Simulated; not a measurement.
# Ba2Sn: a trial structure relaxed, part 4 of 4

Where does Ba2Sn go from the start given, 2H molybdenite type (P6_3/mmc, No. 194)?

DFT PBE, scalar-relativistic, plane waves, PAW. Earlier steps stand in the parts before.

**5. Relaxing cell and atoms**

input.yaml reads:

```yaml
crystal:
  lattice:
    - [5.0685805173, 0.0, 0.0]
    - [-2.5342902586, 4.3895194891, 0.0]
    - [0.0, 0.0, 14.8260559588]
  atoms:
    - { symbol: Ba, position: [0.3333333333, 0.6666666667, 0.6244919018] }
    - { symbol: Ba, position: [0.6666666667, 0.3333333333, 0.1244919018] }
    - { symbol: Ba, position: [0.3333333333, 0.6666666667, 0.8755080982] }
    - { symbol: Ba, position: [0.6666666667, 0.3333333333, 0.3755080982] }
    - { symbol: Sn, position: [0.3333333333, 0.6666666667, 0.25] }
    - { symbol: Sn, position: [0.6666666667, 0.3333333333, 0.75] }
basis:
  ecutwfc: 420
kpoints:
  mp_grid: { grid: [12, 12, 4] }
hamiltonian:
  xc: pbe
scf:
  occupations: { method: gaussian, width: 0.1 }
output:
  forces: true
  stress: true
  eigenvalues: true
relax:
  adjacent_minimum: "off"
  f_tol: 0.01
  max_steps: 80
  cell: { stress_tol: 0.05 }
```

Run with:

```sh
$ dft run input.yaml --threads 1 --pin off --max-ram 2560MiB --backend cpu --events-out ev --progress --plain --runs-dir out
```

The log of the run:

```text
Warning: RAYON_NUM_THREADS=1 ignored (pool sized by the plan → 1); use --threads N
Engine: dft, aarch64-unknown-linux-gnu
Pseudopotentials: kind: paw
Pseudopotential: Ba, paw, valence charge 10, recommended cutoff 420 eV (normal), Ba.paw
Pseudopotential: Sn, paw, valence charge 14, recommended cutoff 420 eV (normal), Sn.paw
Functional definition: PBE
  parameter kappa = 0.804
  parameter beta = 0.06672455060314922
  exchange = pbe_x(kappa = kappa, mu = beta*pi^2/3)
  correlation = pbe_c(beta = beta)
Crystal: 6 atoms, lattice volume = 329.859 Å³
Basis set: ecut = 420 eV, 6511 PW (Γ), exchange–correlation on 72×72×200 points (8 copies of the dense FFT grid, shifted against one another)
Bands: 41, of which v1, the nominal top of the filled ones, is band 34 counted from 1 (33 counted from 0)
Symmetry: 24 space group operations
Space group: P63/mmc (ITA 194), of the structure as read, at distance tolerance 6.9e-5 Å
k-points: 57 of 576
Non-local potential: Ba, projectors of the file, l = 0: 3, l = 1: 2, l = 2: 2, l = 3: 2
Non-local potential: Sn, projectors of the file, l = 0: 2, l = 1: 2, l = 2: 2, l = 3: 2
PAW form: soft (Blöchl's): semilocal exchange-correlation on the pseudo side does not see the compensation charge
PAW one-centre angular grid: Ba, 194 points (default); XC on 64 Gauss nodes
PAW one-centre angular grid: Sn, 590 points (default); XC on 64 Gauss nodes
Initial density: superposition of atomic densities (neutral atoms: chi_scale 0, normalization atom), corrected by the library's trained network
Initial wavefunctions: pseudopotential atomic-orbital guess
Functional: x = pbe(κ = 0.804, μ = 0.2195149727645171), c = pbe(β = 0.06672455060314922)
SCF iter   1: F=—  HF=-35848.301346 eV  |F-HF|=—  |Δ(HF+E_count)|=         —  Δρ=1.75e-3  dr2=5.92e-2  ethr=1.77e-3  ⟨swp⟩=11.8  Hψ=12849  notcnv=0
preconditioner: auto → Kerker (q_TF=auto, 2.097 Å⁻¹)  [metal: Δε(μ)=0.049 eV  Ē_g=3.119 eV  σ=0.100 eV  W_gap=0.26  n_scr=50 (ndim 8)  ℏωp=8.2 eV  f_vac=0.000  D(μ)=3.54/eV (n_scr^D=6)]
SCF iter   2: F=—  HF=-35848.295198 eV  |F-HF|=—  |Δ(HF+E_count)|=   6.15e-3  Δρ=1.07e-3  dr2=1.89e-2  ethr=8.71e-5  ⟨swp⟩=1.8  Hψ=3102  notcnv=0
SCF iter   3: F=—  HF=-35848.293825 eV  |F-HF|=—  |Δ(HF+E_count)|=   1.37e-3  Δρ=4.25e-4  dr2=1.23e-3  ethr=2.78e-5  ⟨swp⟩=2.1  Hψ=2678  notcnv=0  defer=1
SCF iter   4: F=—  HF=-35848.293794 eV  |F-HF|=—  |Δ(HF+E_count)|=   3.07e-5  Δρ=1.98e-4  dr2=2.98e-4  ethr=1.81e-6  ⟨swp⟩=2.0  Hψ=3979  notcnv=0  defer=1
SCF iter   5: F=—  HF=-35848.293841 eV  |F-HF|=—  |Δ(HF+E_count)|=   4.69e-5  Δρ=6.80e-5  dr2=4.70e-5  ethr=4.38e-7  ⟨swp⟩=2.6  Hψ=3528  notcnv=0  defer=1
SCF iter   6: F=—  HF=-35848.293735 eV  |F-HF|=—  |Δ(HF+E_count)|=   1.06e-4  Δρ=2.66e-5  dr2=5.34e-6  ethr=6.91e-8  ⟨swp⟩=2.0  Hψ=2725  notcnv=0  defer=1
SCF iter   7: F=—  HF=-35848.293737 eV  |F-HF|=—  |Δ(HF+E_count)|=   1.20e-6  Δρ=5.74e-6  dr2=3.65e-7  ethr=7.86e-9  ⟨swp⟩=3.0  Hψ=4336  notcnv=0  defer=1
SCF iter   8: F=-35848.293737 eV  HF=-35848.293737 eV  |F-HF|=1.36e-9  |Δ(HF+E_count)|=   7.94e-8  Δρ=1.97e-6  dr2=3.25e-8  ethr=1.47e-10  ⟨swp⟩=12.7  Hψ=12241  notcnv=0
SCF 1 converged in 8 iterations: F = -35848.293737 eV  dr2 = 3.25e-8
relax step   1: F+E_penalty+E_count = -35848.29373674 eV  Δ(F+E_penalty+E_count) = +0.000e0 eV  max|allowed force component| = 3.713e-2 eV/Å  Δτ_max = 0.0000 Å  P = +0.109 GPa  Ω = 329.859 Å³  (8 SCF iters, dr2 threshold 1.00e-7 eV, accepted)
Crystal: 6 atoms, lattice volume = 329.892 Å³
Basis set: ecut = 420 eV, 6523 PW (Γ), exchange–correlation on 72×72×200 points (8 copies of the dense FFT grid, shifted against one another)
Initial density: handed on by an earlier stage of this run
Initial wavefunctions: those handed on with the density
iter 1 solved again at ethr=3.74e-6 eV; its pass at ethr=3.10e-3 eV (dr2=2.54e-3 eV) is discarded
SCF iter   1: F=—  HF=-35848.295959 eV  |F-HF|=—  |Δ(HF+E_count)|=         —  Δρ=4.37e-4  dr2=3.96e-3  ethr=3.74e-6  ⟨swp⟩=2.3  Hψ=12073  notcnv=0
eigensolver tolerance schedule calibrated: the retry pair's looser diagonalisation under-reported the residual by θ = 0.36 (0.12/decade); ethr = c·dr2/N_el runs at the constant in force after the calibration composes with the one it found (an armed cap, an earlier calibration), c = 6.6e-2
preconditioner: auto → Kerker (q_TF=auto, 2.097 Å⁻¹)  [metal: Δε(μ)=0.062 eV  Ē_g=3.146 eV  σ=0.100 eV  W_gap=0.33  n_scr=50 (ndim 8)  ℏωp=8.2 eV  f_vac=0.000  D(μ)=2.80/eV (n_scr^D=4)]
SCF iter   2: F=—  HF=-35848.295574 eV  |F-HF|=—  |Δ(HF+E_count)|=   3.85e-4  Δρ=2.38e-4  dr2=1.11e-3  ethr=3.74e-6  ⟨swp⟩=1.1  Hψ=2341  notcnv=0
SCF iter   3: F=—  HF=-35848.295431 eV  |F-HF|=—  |Δ(HF+E_count)|=   1.43e-4  Δρ=4.80e-5  dr2=1.86e-5  ethr=1.09e-6  ⟨swp⟩=2.0  Hψ=2677  notcnv=0
SCF iter   4: F=—  HF=-35848.295308 eV  |F-HF|=—  |Δ(HF+E_count)|=   1.22e-4  Δρ=2.17e-5  dr2=2.51e-6  ethr=1.82e-8  ⟨swp⟩=2.0  Hψ=4285  notcnv=0
SCF iter   5: F=—  HF=-35848.295308 eV  |F-HF|=—  |Δ(HF+E_count)|=   5.64e-7  Δρ=6.28e-6  dr2=2.44e-7  ethr=2.45e-9  ⟨swp⟩=2.0  Hψ=4082  notcnv=0
SCF iter   6: F=-35848.295308 eV  HF=-35848.295308 eV  |F-HF|=1.19e-8  |Δ(HF+E_count)|=   9.63e-8  Δρ=2.29e-6  dr2=5.14e-8  ethr=8.41e-11  ⟨swp⟩=7.9  Hψ=11314  notcnv=0
SCF 2 converged in 6 iterations: F = -35848.295308 eV  dr2 = 5.14e-8
relax step   2: F+E_penalty+E_count = -35848.29530794 eV  Δ(F+E_penalty+E_count) = -1.571e-3 eV  max|allowed force component| = 1.184e-3 eV/Å  Δτ_max = 0.0112 Å  P = +0.025 GPa  Ω = 329.892 Å³  energy of the carried Pulay correction = -8.086e-7 eV  (6 SCF iters, dr2 threshold 8.62e-8 eV, accepted)
Crystal: 6 atoms, lattice volume = 330.106 Å³
Basis set: ecut = 420 eV, 6499 PW (Γ), exchange–correlation on 72×72×200 points (8 copies of the dense FFT grid, shifted against one another)
iter 1 solved again at ethr=2.71e-7 eV; its pass at ethr=3.10e-3 eV (dr2=1.84e-4 eV) is discarded
SCF iter   1: F=—  HF=-35848.296088 eV  |F-HF|=—  |Δ(HF+E_count)|=         —  Δρ=2.02e-4  dr2=2.46e-4  ethr=2.71e-7  ⟨swp⟩=3.0  Hψ=13472  notcnv=0
preconditioner: auto → Kerker (q_TF=auto, 2.097 Å⁻¹)  [metal: Δε(μ)=0.066 eV  Ē_g=3.153 eV  σ=0.100 eV  W_gap=0.36  n_scr=50 (ndim 8)  ℏωp=8.2 eV  f_vac=0.000  D(μ)=2.50/eV (n_scr^D=4)]
SCF iter   2: F=—  HF=-35848.296077 eV  |F-HF|=—  |Δ(HF+E_count)|=   1.04e-5  Δρ=1.20e-4  dr2=8.21e-5  ethr=2.71e-7  ⟨swp⟩=1.1  Hψ=2341  notcnv=0
SCF iter   3: F=—  HF=-35848.296088 eV  |F-HF|=—  |Δ(HF+E_count)|=   1.07e-5  Δρ=2.02e-5  dr2=3.05e-6  ethr=1.21e-7  ⟨swp⟩=2.4  Hψ=3408  notcnv=0
SCF iter   4: F=—  HF=-35848.295959 eV  |F-HF|=—  |Δ(HF+E_count)|=   1.29e-4  Δρ=5.61e-6  dr2=2.73e-7  ethr=4.48e-9  ⟨swp⟩=2.0  Hψ=3691  notcnv=0
SCF iter   5: F=—  HF=-35848.295959 eV  |F-HF|=—  |Δ(HF+E_count)|=   1.35e-7  Δρ=2.36e-6  dr2=6.68e-8  ethr=4.01e-10  ⟨swp⟩=2.0  Hψ=2657  notcnv=0
SCF iter   6: F=-35848.295959 eV  HF=-35848.295959 eV  |F-HF|=6.40e-10  |Δ(HF+E_count)|=   1.93e-8  Δρ=7.21e-7  dr2=7.35e-9  ethr=1.48e-11  ⟨swp⟩=5.1  Hψ=11547  notcnv=0
SCF 3 converged in 6 iterations: F = -35848.295959 eV  dr2 = 7.35e-9
relax step   3: F+E_penalty+E_count = -35848.29595895 eV  Δ(F+E_penalty+E_count) = -6.510e-4 eV  max|allowed force component| = 1.438e-2 eV/Å  Δτ_max = 0.0057 Å  P = -0.030 GPa  Ω = 330.106 Å³  energy of the carried Pulay correction = -6.135e-6 eV  (6 SCF iters, dr2 threshold 1.01e-8 eV, accepted)
Crystal: 6 atoms, lattice volume = 328.846 Å³
Basis set: ecut = 420 eV, 6487 PW (Γ), exchange–correlation on 72×72×200 points (8 copies of the dense FFT grid, shifted against one another)
iter 1 solved again at ethr=9.25e-7 eV; its pass at ethr=3.10e-3 eV (dr2=6.29e-4 eV) is discarded
SCF iter   1: F=—  HF=-35848.296873 eV  |F-HF|=—  |Δ(HF+E_count)|=         —  Δρ=2.62e-4  dr2=3.20e-4  ethr=9.25e-7  ⟨swp⟩=3.0  Hψ=13411  notcnv=0
preconditioner: auto → Kerker (q_TF=auto, 2.098 Å⁻¹)  [metal: Δε(μ)=0.073 eV  Ē_g=3.161 eV  σ=0.100 eV  W_gap=0.39  n_scr=50 (ndim 8)  ℏωp=8.2 eV  f_vac=0.000  D(μ)=2.22/eV (n_scr^D=4)]
SCF iter   2: F=—  HF=-35848.296870 eV  |F-HF|=—  |Δ(HF+E_count)|=   3.17e-6  Δρ=1.62e-4  dr2=1.55e-4  ethr=4.71e-7  ⟨swp⟩=1.0  Hψ=2337  notcnv=0
SCF iter   3: F=—  HF=-35848.296878 eV  |F-HF|=—  |Δ(HF+E_count)|=   8.43e-6  Δρ=3.28e-5  dr2=1.76e-5  ethr=2.27e-7  ⟨swp⟩=2.5  Hψ=4249  notcnv=0
SCF iter   4: F=—  HF=-35848.296757 eV  |F-HF|=—  |Δ(HF+E_count)|=   1.22e-4  Δρ=1.65e-5  dr2=3.48e-6  ethr=2.59e-8  ⟨swp⟩=2.6  Hψ=3898  notcnv=0
SCF iter   5: F=—  HF=-35848.296757 eV  |F-HF|=—  |Δ(HF+E_count)|=   8.16e-8  Δρ=5.85e-6  dr2=2.70e-7  ethr=5.11e-9  ⟨swp⟩=3.0  Hψ=4170  notcnv=0
SCF iter   6: F=—  HF=-35848.296757 eV  |F-HF|=—  |Δ(HF+E_count)|=   1.11e-7  Δρ=1.77e-6  dr2=2.21e-8  ethr=3.96e-10  ⟨swp⟩=2.4  Hψ=3932  notcnv=0
SCF iter   7: F=-35848.296757 eV  HF=-35848.296757 eV  |F-HF|=1.21e-9  |Δ(HF+E_count)|=   1.98e-8  Δρ=6.68e-7  dr2=4.23e-9  ethr=3.04e-11  ⟨swp⟩=6.8  Hψ=10263  notcnv=0
SCF 4 converged in 7 iterations: F = -35848.296757 eV  dr2 = 4.23e-9
relax step   4: F+E_penalty+E_count = -35848.29675683 eV  Δ(F+E_penalty+E_count) = -7.979e-4 eV  max|allowed force component| = 9.871e-4 eV/Å  Δτ_max = 0.0047 Å  P = -0.011 GPa  Ω = 328.846 Å³  energy of the carried Pulay correction = +2.532e-5 eV  (7 SCF iters, dr2 threshold 2.07e-8 eV, accepted)
Crystal: 6 atoms, lattice volume = 326.270 Å³
Basis set: ecut = 420 eV, 6403 PW (Γ), exchange–correlation on 72×72×200 points (8 copies of the dense FFT grid, shifted against one another)
iter 1 solved again at ethr=2.03e-6 eV; its pass at ethr=3.10e-3 eV (dr2=1.38e-3 eV) is discarded
SCF iter   1: F=—  HF=-35848.297511 eV  |F-HF|=—  |Δ(HF+E_count)|=         —  Δρ=5.65e-4  dr2=1.93e-3  ethr=2.03e-6  ⟨swp⟩=3.0  Hψ=15664  notcnv=0
preconditioner: auto → Kerker (q_TF=auto, 2.101 Å⁻¹)  [metal: Δε(μ)=0.084 eV  Ē_g=3.165 eV  σ=0.100 eV  W_gap=0.44  n_scr=50 (ndim 8)  ℏωp=8.2 eV  f_vac=0.000  D(μ)=2.11/eV (n_scr^D=4)]
SCF iter   2: F=—  HF=-35848.297373 eV  |F-HF|=—  |Δ(HF+E_count)|=   1.38e-4  Δρ=3.35e-4  dr2=5.35e-4  ethr=2.03e-6  ⟨swp⟩=1.4  Hψ=2378  notcnv=0
SCF iter   3: F=—  HF=-35848.297437 eV  |F-HF|=—  |Δ(HF+E_count)|=   6.39e-5  Δρ=7.95e-5  dr2=7.76e-5  ethr=7.87e-7  ⟨swp⟩=2.3  Hψ=3206  notcnv=0
SCF iter   4: F=—  HF=-35848.297455 eV  |F-HF|=—  |Δ(HF+E_count)|=   1.79e-5  Δρ=3.78e-5  dr2=1.09e-5  ethr=1.14e-7  ⟨swp⟩=2.0  Hψ=2695  notcnv=0
SCF iter   5: F=—  HF=-35848.297455 eV  |F-HF|=—  |Δ(HF+E_count)|=   7.81e-8  Δρ=1.67e-5  dr2=2.71e-6  ethr=1.60e-8  ⟨swp⟩=2.3  Hψ=4260  notcnv=0
SCF iter   6: F=—  HF=-35848.297324 eV  |F-HF|=—  |Δ(HF+E_count)|=   1.31e-4  Δρ=9.19e-6  dr2=1.58e-6  ethr=3.99e-9  ⟨swp⟩=2.7  Hψ=4467  notcnv=0
SCF iter   7: F=—  HF=-35848.297324 eV  |F-HF|=—  |Δ(HF+E_count)|=   1.84e-7  Δρ=2.29e-6  dr2=5.73e-8  ethr=2.33e-9  ⟨swp⟩=2.0  Hψ=2924  notcnv=0
SCF iter   8: F=—  HF=-35848.297324 eV  |F-HF|=—  |Δ(HF+E_count)|=   1.99e-8  Δρ=6.21e-7  dr2=3.10e-9  ethr=8.43e-11  ⟨swp⟩=2.2  Hψ=3315  notcnv=0
SCF iter   9: F=—  HF=-35848.297324 eV  |F-HF|=—  |Δ(HF+E_count)|=   2.08e-9  Δρ=1.85e-7  dr2=2.86e-10  ethr=4.56e-12  ⟨swp⟩=2.0  Hψ=3926  notcnv=0
SCF iter  10: F=-35848.297324 eV  HF=-35848.297324 eV  |F-HF|=0.00e0  |Δ(HF+E_count)|=  1.24e-10  Δρ=4.14e-8  dr2=1.03e-11  ethr=1.00e-12  ⟨swp⟩=6.5  Hψ=11441  notcnv=0
SCF 5 converged in 10 iterations: F = -35848.297324 eV  dr2 = 1.03e-11
relax step   5: F+E_penalty+E_count = -35848.29732411 eV  Δ(F+E_penalty+E_count) = -5.673e-4 eV  max|allowed force component| = 1.330e-3 eV/Å  Δτ_max = 0.0141 Å  P = +0.003 GPa  Ω = 326.270 Å³  energy of the carried Pulay correction = +9.003e-5 eV  (10 SCF iters, accepted)
Initial wavefunctions: pseudopotential atomic-orbital guess (no wavefunctions were taken with the density)
iter 1 solved again at ethr=1.52e-6 eV; its pass at ethr=3.10e-3 eV (dr2=1.03e-3 eV) is discarded
SCF iter   1: F=—  HF=-35848.297361 eV  |F-HF|=—  |Δ(HF+E_count)|=         —  Δρ=1.13e-5  dr2=8.81e-8  ethr=1.52e-6  ⟨swp⟩=3.2  Hψ=18435  notcnv=0
eigensolver tolerance schedule: the retry pair's looser diagonalisation over-reported the residual by 11712.92 of it (diagonalisation noise at an unbounded share of the residual, at the tolerance the schedule requests for it); recorded, not acted on — ethr = c·dr2/N_el stays at c = 1.0e-1
preconditioner: auto → Kerker (q_TF=auto, 2.101 Å⁻¹)  [metal: Δε(μ)=0.085 eV  Ē_g=3.172 eV  σ=0.100 eV  W_gap=0.45  n_scr=50 (ndim 8)  ℏωp=8.2 eV  f_vac=0.000  D(μ)=1.97/eV (n_scr^D=4)]
SCF iter   2: F=—  HF=-35848.297236 eV  |F-HF|=—  |Δ(HF+E_count)|=   1.25e-4  Δρ=6.14e-6  dr2=2.57e-8  ethr=1.30e-10  ⟨swp⟩=4.1  Hψ=6495  notcnv=0
SCF iter   3: F=—  HF=-35848.297236 eV  |F-HF|=—  |Δ(HF+E_count)|=   8.32e-8  Δρ=2.16e-6  dr2=2.74e-9  ethr=3.79e-11  ⟨swp⟩=2.0  Hψ=4051  notcnv=0
SCF iter   4: F=-35848.297236 eV  HF=-35848.297236 eV  |F-HF|=7.28e-11  |Δ(HF+E_count)|=   1.21e-8  Δρ=2.23e-7  dr2=5.46e-11  ethr=1.00e-12  ⟨swp⟩=8.4  Hψ=14694  notcnv=0
SCF 6 converged in 4 iterations: F = -35848.297236 eV  dr2 = 5.46e-11
relax step   6: F+E_penalty+E_count = -35848.29723642 eV  Δ(F+E_penalty+E_count) = +8.768e-5 eV  max|allowed force component| = 1.319e-3 eV/Å  Δτ_max = 0.0000 Å  P = +0.003 GPa  Ω = 326.270 Å³  stress off target by 3.44e-3 GPa  SCF on the basis re-selected at this cell (its energy is not comparable with the rows above)  (4 SCF iters)
basis re-selected at this cell: Δ(F+E_penalty+E_count) = +8.768e-5 eV, ΔP = -0.000 GPa vs the last step (what re-selecting the basis moved, of the pressure what is left beyond the Pulay correction that the steps carried, after the strain that the cell walked since its last selection, with what the two solves' SCF thresholds leave and, on support functions, any second-order correction that the steps lacked; it is no measure of the basis error at this ecutwfc). This SCF's stress stands 3.44e-3 GPa from its target on what of the cell is left free (relax.cell.stress_tol is 5.00e-2 GPa) and its largest allowed force component is 1.32e-3 eV/Å (relax.f_tol is 1.00e-2 eV/Å): within both
SCF converged after 4 iterations
Free energy (F): -35848.297236 eV
Harris-Foulkes:  -35848.297236 eV  (|F-HF|=7.28e-11)
Internal energy: -35848.287400 eV  (E = F + TS)
E sigma→0 (E₀):  -35848.292318 eV
Entropy (-TS):   -0.009836 eV (-1.639 meV/atom)
Fermi energy:    5.763576 eV
--- Per-component energies (eV) ---
  E_band       = -602.546838
  E_kinetic    = 1044.119684
  E_local      = -4767.724255  (includes V_loc(G=0)·N_el)
  E_nonlocal   = 163.858683
  E_hartree    = 2271.433847
  E_xc         = -1433.406100
  E_vxc        = -729.636950  (∫ρ·V_xc dr)
  E_paw        = -29177.261502  (= ΣΔE_a)
  E_vpaw       = -856.031802  (= ΣTr[D̂ρ^β])
  E_aug_tail   = -0.000008  (compensation charges beyond the density's cutoff)
  E_ewald      = -3949.307749
  E_smearing   = -0.009836  (= −TS)
  E_closure    = 0.000000  (closes the sum)
  Σ components = -35848.297236   (vs F -35848.297236, Δ=0.00e0)
--- Forces (eV/Å), atoms counted from 1 ---
  atom   1  Ba     0.00000000     0.00000000    -0.00131862
  atom   2  Ba    -0.00000000    -0.00000000    -0.00131862
  atom   3  Ba     0.00000000     0.00000000     0.00131862
  atom   4  Ba    -0.00000000    -0.00000000     0.00131862
  atom   5  Sn    -0.00000000    -0.00000000     0.00000000
  atom   6  Sn     0.00000000     0.00000000    -0.00000000
  max |Σ_I F_I| component: 5.20e-18 eV/Å
--- Stress (GPa, compression-positive) ---
        0.003443      -0.000000       0.000000
       -0.000000       0.003443      -0.000000
        0.000000      -0.000000       0.002295
  P = ⅓ Tr σ = 0.0031 GPa (0.031 kbar)
--- Band table (eV; the first three rows and the last of 57) ---
  k-point 0: bands = ["-22.7428", "-22.7282", "-22.6822", "-22.6673", "-14.4881", "-14.4881", "-14.4881", "-14.4881", "-14.4783", "-14.4783", "-14.4564", "-14.4564", "-14.4564", "-14.4564", "-8.4225", "-8.2819", "-7.8916", "-7.8916", "-7.8551", "-7.8551", "-7.8244", "-7.8117", "-7.8117", "-7.7742", "-7.7742", "-7.6573", "-0.5243", "-0.4230", "3.6737", "4.4207", "5.0920", "5.5435", "5.5435", "5.7068", "5.7068", "6.4113", "7.1843", "7.2700", "7.2700", "7.3340", "7.6594"]
  k-point 1: bands = ["-22.7410", "-22.7309", "-22.6794", "-22.6691", "-14.4881", "-14.4881", "-14.4881", "-14.4881", "-14.4783", "-14.4783", "-14.4564", "-14.4564", "-14.4564", "-14.4564", "-8.4059", "-8.3082", "-7.8878", "-7.8878", "-7.8634", "-7.8634", "-7.8032", "-7.8032", "-7.7942", "-7.7781", "-7.7781", "-7.6778", "-0.5097", "-0.4380", "3.7366", "4.2053", "5.4014", "5.5645", "5.5645", "5.6794", "5.6794", "6.3284", "7.0534", "7.2479", "7.3210", "7.3210", "7.7135"]
  k-point 2: bands = ["-22.7364", "-22.7364", "-22.6738", "-22.6738", "-14.4881", "-14.4881", "-14.4881", "-14.4881", "-14.4783", "-14.4783", "-14.4564", "-14.4564", "-14.4564", "-14.4564", "-8.3615", "-8.3615", "-7.8774", "-7.8774", "-7.8774", "-7.8774", "-7.7889", "-7.7889", "-7.7889", "-7.7889", "-7.7316", "-7.7316", "-0.4741", "-0.4741", "3.9216", "3.9216", "5.6188", "5.6188", "5.6188", "5.6188", "5.9293", "5.9293", "7.0762", "7.0762", "7.4741", "7.4741", "7.4741"]
  k-point 56: bands = ["-22.7300", "-22.7300", "-22.6701", "-22.6701", "-14.4896", "-14.4896", "-14.4859", "-14.4859", "-14.4766", "-14.4766", "-14.4537", "-14.4537", "-14.4536", "-14.4536", "-8.3154", "-8.3154", "-8.0067", "-8.0067", "-7.9662", "-7.9662", "-7.8695", "-7.8695", "-7.8429", "-7.8429", "-7.7122", "-7.7122", "-0.1183", "-0.1183", "4.7268", "4.7268", "4.9722", "4.9722", "5.5292", "5.5292", "6.1003", "6.1003", "6.3230", "6.3230", "7.2910", "7.2910", "8.0681"]
--- Relaxed structure (5 steps of the walk, 5 accepted, 1 SCFs on fresh bases) ---
  F+E_penalty+E_count = -35848.29723642 eV   max|allowed force component| = 1.319e-3 eV/Å   (the final SCF, on the basis selected at the relaxed cell)
  cell:  # Å, volume = 326.2695 Å³
    - [5.108261164031633, -2.9093537822856228e-11, 5.969123438774326e-33]
    - [-2.5541305819906213, 4.423883937231409, -2.953973479497935e-33]
    - [1.749466368242055e-32, 1.0331494300642058e-34, 14.437756520844538]
  atoms:
    - { symbol: Ba, position: [0.33333333333333337, 0.6666666666666666, 0.6220874755206137] }
    - { symbol: Ba, position: [0.6666666666666667, 0.33333333333333337, 0.12208747552061353] }
    - { symbol: Ba, position: [0.33333333333333337, 0.6666666666666666, 0.8779125244793866] }
    - { symbol: Ba, position: [0.6666666666666667, 0.33333333333333337, 0.3779125244793866] }
    - { symbol: Sn, position: [0.33333333333333337, 0.6666666666666666, 0.25000000000000006] }
    - { symbol: Sn, position: [0.6666666666666667, 0.33333333333333337, 0.7500000000000001] }
```

It took 5.3 min on 1 thread of Arm Neoverse V1, shared host; peak memory 0.87 GiB.

The steps of the relaxation:

```
step  E - E(step 1) (eV/cell)  largest force component (eV/Å)  pressure (GPa)  volume (Å³)
   1                   0.0000                          0.0371            0.11       329.86
   2                  -0.0016                          0.0012            0.03       329.89
   3                  -0.0022                          0.0144           -0.03       330.11
   4                  -0.0030                          0.0010           -0.01       328.85
   5                  -0.0036                          0.0013            0.00       326.27
   6                  -0.0035                          0.0013            0.00       326.27
```

Step 1 is the start. Step 6 repeats the geometry before it on a plane-wave basis chosen anew for that cell, so its energy need not be comparable with the rows above.

|  | before | after | change |
| --- | --- | --- | --- |
| a (Å) | 5.069 | 5.108 | +0.8 % |
| b (Å) | 5.069 | 5.108 | +0.8 % |
| c (Å) | 14.826 | 14.438 | -2.6 % |
| volume (Å³/atom) | 54.98 | 54.38 | -1.1 % |
| shortest distance (Å) | 3.468 | 3.480 | +0.3 % |
| space group (0.01 Å) | P6_3/mmc | P6_3/mmc | same |

Forces and stress were held to the start's 24 operations: a distortion of lower symmetry was not tested.

**6. Results**

What follows sums up all 4 parts. Changes of volume or cell count from the first structure of part 1.

Formation energies count from the elements, computed with the same settings in runs not shown here.

```
                          quantity                                                                        value
                              cell  a = 5.108 Å, b = 5.108 Å, c = 14.438 Å, α = 90.00°, β = 90.00°, γ = 120.00°
                       space group                                                           P6_3/mmc (No. 194)
                            volume                                                                54.38 Å³/atom
                   gap on the mesh                                                                 none (metal)
formation energy from the elements                                                               -0.285 eV/atom
```

**Reading.** The space group stayed P6_3/mmc, and from the first guess the volume went from 43.57 to 54.38 Å³/atom. With -0.29 eV/atom it lies under the elements, which doesn't yet make it stable against other compounds of them.
